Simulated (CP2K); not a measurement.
# H2 (hydrogen): B3LYP/aug-cc-pVTZ

What is the vertical singlet–triplet gap of H2 (hydrogen) at B3LYP/aug-cc-pVTZ? 

Program for the calculation: CP2K 2026.2.

2 further runs of the same task are left out: 2 set aside as unsound or not needed.

**1. The structure to begin with**

H2 has 2 atoms, charge 0, and is taken as a singlet. As SMILES, `[H][H]`. Geometry: relaxed at PBE0-D4/def2-TZVP.

Bond lengths: H1–H2 0.746 Å.

**2. A single-point energy at B3LYP/aug-cc-pVTZ**

molecule.inp reads:

```
&GLOBAL
 PROJECT_NAME molecule
 RUN_TYPE ENERGY
 PRINT_LEVEL MEDIUM
&END GLOBAL

&FORCE_EVAL
 METHOD QS
 &DFT
  BASIS_SET_FILE_NAME ./aug_cc_pvtz.basis
  POTENTIAL_FILE_NAME POTENTIAL
  &QS
   METHOD GAPW
   EPS_DEFAULT 1.0E-10
  &END QS
  &MGRID
   CUTOFF 280
   REL_CUTOFF 50
   NGRIDS 4
  &END MGRID
  &POISSON
   PERIODIC NONE
   POISSON_SOLVER WAVELET
  &END POISSON
  &SCF
   SCF_GUESS ATOMIC
   EPS_SCF 1.0E-07
   MAX_SCF 150
   ADDED_MOS 3
   &DIAGONALIZATION
    ALGORITHM STANDARD
   &END DIAGONALIZATION
   &MIXING
    METHOD DIRECT_P_MIXING
    ALPHA 0.4
   &END MIXING
  &END SCF
  &XC
   &XC_FUNCTIONAL
    &HYB_GGA_XC_B3LYP
    &END HYB_GGA_XC_B3LYP
   &END XC_FUNCTIONAL
   &HF
    FRACTION 0.2
    &SCREENING
     EPS_SCHWARZ 1.0E-10
    &END SCREENING
    &MEMORY
     MAX_MEMORY 1050
    &END MEMORY
   &END HF
  &END XC
  &PRINT
   &MOMENTS
    PERIODIC F
    REFERENCE COM
    MAX_MOMENT 1
   &END MOMENTS
   &MO ON
    ENERGIES T
    OCCUPATION_NUMBERS T
    NDIGITS 6
    &EACH
     QS_SCF 0
    &END EACH
    ADD_LAST NUMERIC
   &END MO
   &LOWDIN ON
   &END LOWDIN
   &HIRSHFELD OFF
   &END HIRSHFELD
  &END PRINT
 &END DFT
 &SUBSYS
  &CELL
   ABC 12.2 12.2 12.2
   PERIODIC NONE
  &END CELL
  &COORD
   H      6.419300     6.000800     6.265500
   H      5.780700     6.199200     5.934500
  &END COORD
  &KIND H
   BASIS_SET aug-cc-pVTZ
   POTENTIAL ALL
   LEBEDEV_GRID 194
   RADIAL_GRID 100
  &END KIND
 &END SUBSYS
&END FORCE_EVAL
```

Launch:

```
OMP_NUM_THREADS=1 cp2k.psmp molecule.inp > molecule.out
```

Standard output:

```text
CP2K| version string:                                       CP2K version 2026.2
[...]
 GLOBAL| Method name                                                        CP2K
[...]
 GLOBAL| Run type                                                         ENERGY
[...]
 DFT| Spin restricted Kohn-Sham (RKS) calculation                            RKS
 DFT| Multiplicity                                                             1
[...]
 DFT| Charge                                                                   0
[...]
 FUNCTIONAL| HYB_GGA_XC_B3LYP:
[...]
 QS| Method:                                                                GAPW
[...]
 QS| Density cutoff [a.u.]:                                                140.0
[...]
 QS| Relative density cutoff [a.u.]:                                        25.0
[...]
                             - Atoms:                                          2
[...]
                             - Spherical basis functions:                     46
[...]
 Number of electrons:                                                          2
[...]
     1 P_Mix/Diag. 0.40E+00    2.6     1.58444295        -0.9599327330 -9.60E-01
[...]
    13 DIIS/Diag.  0.53E-08    1.5     2.0249E-09        -1.1800237396  1.29E-13
  *** SCF run converged in    13 steps ***
[...]
  Overlap energy of the core charge distribution:               0.00000043911867
  Self energy of the core charge distribution:                 -2.82094791773878
  Core Hamiltonian energy:                                      0.97944471228024
  Hartree energy:                                               1.09005388063969
  Exchange-correlation energy:                                 -0.56926154465909
  Hartree-Fock Exchange energy:                                -0.13117903977061
[...]
                     Mulliken Population Analysis
 #  Atom  Element  Kind  Atomic population                           Net charge
       1     H        1          1.000000                             -0.000000
       2     H        1          1.000000                              0.000000
 # Total charge                              2.000000                 -0.000000
[...]
  Dipole moment [Debye]
    X= -0.1393162E-09 Y= -0.5050438E-10 Z= -0.1048454E-09  Total=      0.0000000
 ENERGY| Total FORCE_EVAL ( QS ) energy [hartree]             -1.180023739605256
[...]
```

Run time: 25 s. Hardware: 1 thread of Arm Neoverse V2, shared host; peak memory 0.85 GiB.

**3. The triplet at the same level**

gas.inp reads:

```
&GLOBAL
 PROJECT_NAME gas
 RUN_TYPE ENERGY
 PRINT_LEVEL MEDIUM
&END GLOBAL

&FORCE_EVAL
 METHOD QUICKSTEP
 &DFT
  BASIS_SET_FILE_NAME ./aug_cc_pvtz.basis
  POTENTIAL_FILE_NAME POTENTIAL
  CHARGE 0
  MULTIPLICITY 3
  UNRESTRICTED_KOHN_SHAM T
  # Quickstep
  &QS
   METHOD GAPW
   EPS_DEFAULT 1.0E-10
  &END QS
  # real-space grids
  &MGRID
   CUTOFF 280
   REL_CUTOFF 50
   NGRIDS 4
  &END MGRID
  &POISSON
   PERIODIC NONE
   POISSON_SOLVER WAVELET
  &END POISSON
  # self-consistent field
  &SCF
   SCF_GUESS ATOMIC
   EPS_SCF 1.0E-06
   MAX_SCF 40
   &OT ON
    MINIMIZER CG
    PRECONDITIONER FULL_ALL
   &END OT
   &OUTER_SCF
    EPS_SCF 1.0E-06
    MAX_SCF 8
   &END OUTER_SCF
  &END SCF
  # functional
  &XC
   &XC_FUNCTIONAL
    &HYB_GGA_XC_B3LYP
    &END HYB_GGA_XC_B3LYP
   &END XC_FUNCTIONAL
   &HF
    FRACTION 0.2
    &SCREENING
     EPS_SCHWARZ 1.0E-10
     SCREEN_ON_INITIAL_P F
    &END SCREENING
    &INTERACTION_POTENTIAL
     POTENTIAL_TYPE COULOMB
    &END INTERACTION_POTENTIAL
    &MEMORY
     MAX_MEMORY 1050
    &END MEMORY
   &END HF
  &END XC
  # extra output
  &PRINT
   &MOMENTS
    PERIODIC F
    REFERENCE COM
    MAX_MOMENT 1
   &END MOMENTS
   &MO_CUBES
    NLUMO 5
    NHOMO -1
    WRITE_CUBE F
   &END MO_CUBES
   &LOWDIN ON
   &END LOWDIN
   &HIRSHFELD OFF
   &END HIRSHFELD
   &MO_MOLDEN ON
    NDIGITS 8
    NLUMO 5
   &END MO_MOLDEN
  &END PRINT
 &END DFT
 # structure
 &SUBSYS
  &CELL
   ABC [angstrom] 12.2 12.2 12.2
   PERIODIC NONE
  &END CELL
  &COORD
   H      6.419300     6.000800     6.265500
   H      5.780700     6.199200     5.934500
  &END COORD
  &KIND H
   BASIS_SET aug-cc-pVTZ
   POTENTIAL ALL
   LEBEDEV_GRID 194
   RADIAL_GRID 100
  &END KIND
 &END SUBSYS
&END FORCE_EVAL
```

Launch:

```
OMP_NUM_THREADS=1 cp2k.psmp gas.inp > gas.out
```

Standard output (excerpt; [...] marks lines left out):

```text
CP2K| version string:                                       CP2K version 2026.2
[...]
 GLOBAL| Method name                                                        CP2K
[...]
 GLOBAL| Run type                                                         ENERGY
[...]
 DFT| Spin unrestricted (spin-polarized) Kohn-Sham calculation               UKS
 DFT| Multiplicity                                                             3
[...]
 DFT| Charge                                                                   0
[...]
 FUNCTIONAL| HYB_GGA_XC_B3LYP:
[...]
 QS| Method:                                                                GAPW
[...]
 QS| Density cutoff [a.u.]:                                                140.0
[...]
 QS| Relative density cutoff [a.u.]:                                        25.0
[...]
                             - Atoms:                                          2
[...]
                             - Spherical basis functions:                     46
[...]
 Number of electrons:                                                          2
[...]
     1 OT CG       0.15E+00    3.8     0.08256416        -0.6342261317 -6.34E-01
[...]
     9 OT CG       0.45E+00    3.4     0.00000070        -0.7954923970 -6.10E-10
  *** SCF run converged in     9 steps ***
[...]
  Overlap energy of the core charge distribution:               0.00000043911867
  Self energy of the core charge distribution:                 -2.82094791773878
  Core Hamiltonian energy:                                      1.03107278300266
  Hartree energy:                                               1.34203477047081
  Exchange-correlation energy:                                 -0.50447373236170
  Hartree-Fock Exchange energy:                                -0.12284826291016
[...]
 WARNING : did not converge in ot_eigensolver
 number of iterations          299  exceeded maximum
 current gradient / target gradient   6.8622107913775406E-004  /    1.0000000000000001E-005
[...]
 WARNING : did not converge in ot_eigensolver
 number of iterations          299  exceeded maximum
 current gradient / target gradient   1.1751469217723201E-003  /    1.0000000000000001E-005
[...]
  Dipole moment [Debye]
    X= -0.4425292E-04 Y=  0.1016894E-04 Z= -0.2115149E-04  Total=      0.0000501
[...]
 HOMO - LUMO gap [eV] :   -7.456848
 ENERGY| Total FORCE_EVAL ( QS ) energy [hartree]             -0.795492397029124
[...]
```

It took 54 s on 1 thread of Arm Neoverse V2, shared host; peak memory 1.1 GiB.

**4. Outcome**

Level: B3LYP/aug-cc-pVTZ.

```
                                        quantity        value
                           singlet: total energy  -1.18002 Eh
                          singlet: dipole moment       0.00 D
                            singlet: HOMO energy    -11.79 eV
                            singlet: LUMO energy      0.33 eV
                          singlet: HOMO–LUMO gap     12.12 eV
                           triplet: total energy  -0.79549 Eh
                          triplet: dipole moment       0.00 D
     triplet: HOMO energy (highest over α and β)     -3.19 eV
                                   triplet: ⟨S²⟩        2.000
vertical energy of the triplet above the singlet    10.464 eV
```

At this shape the triplet lies 10.46 eV (1010 kJ/mol) above the singlet.
